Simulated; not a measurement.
# CH4AlOPS, SMILES O[PH][Al]1[CH2][S]1: a single point in a Gaussian basis

Program: the Python package of the program (0.2.0).

`ch4alops.xyz`
```text
9

O    -0.21860    1.80070   -1.44420
P     1.08750    1.84440   -0.37640
Al    0.69980   -0.34410    0.31780
C    -0.56760   -1.48180    1.07220
S     0.12550   -2.52300   -0.22490
H    -1.00810    2.24980   -0.92700
H     2.06390    1.46080   -1.40340
H    -1.64860   -1.19290    0.82830
H    -0.44540   -1.86030    2.14060
```

At the Python prompt:
```pycon
>>> import dft as az
>>> import numpy as np
>>> mol = az.Crystal.molecule_from_extxyz("ch4alops.xyz")
>>> calc = (
...     mol.calculation()
...     .basis(gaussian="6-31G*")
...     .functional("r2scan")
...     .accuracy("medium")
...     .scf(lower_state_search="light")
...     .forces()
... )
>>> data = calc.session().plan(threads=1).execute().report

>>> print("reference energy %16.6f eV" % data["reference_energy_ev"])
reference energy    -29864.248804 eV
>>> print("total energy     %16.6f eV" % data["free_energy_ev"])
total energy        -29864.248804 eV
>>> print("occupied (up, down):", data["n_occupied"], " virtual:", data["n_virtual"], " frozen:", data["n_frozen"])
occupied (up, down): [31, 31]  virtual: [64, 64]  frozen: 0
>>> symbols = [site.symbol for site in mol.cartesian_sites]
>>> forces = np.array(data["forces_ev_ang"])
>>> print("largest force", round(float(np.linalg.norm(forces, axis=1).max()), 4), "eV/A, rms", round(float(np.sqrt((forces ** 2).mean())), 4))
largest force 3.8159 eV/A, rms 1.3007
>>> charges = data["charge_distribution"]
>>> print("dipole moment", round(4.803205 * float(np.linalg.norm(charges["dipole_moment_e_ang"])), 3), "D")
dipole moment 4.539 D
>>> print("Mulliken:", [(s, round(q, 3)) for s, q in zip(symbols, charges["mulliken_charges_e"])])
Mulliken: [('O', -0.68), ('P', 0.216), ('Al', 0.459), ('C', -0.641), ('S', -0.197), ('H', 0.431), ('H', 0.027), ('H', 0.188), ('H', 0.196)]
```

What to keep in mind:
- The settings weren't tested for convergence.
- The geometry is a force-field or estimated start, not a minimum of this method, and the basis set is short of its limit.
- Timing: 6.8 s on 1 thread of Arm Neoverse V2 (shared host), peak memory 0.23 GiB.

(Lines on the test bed's own set-up are left out of the output.)
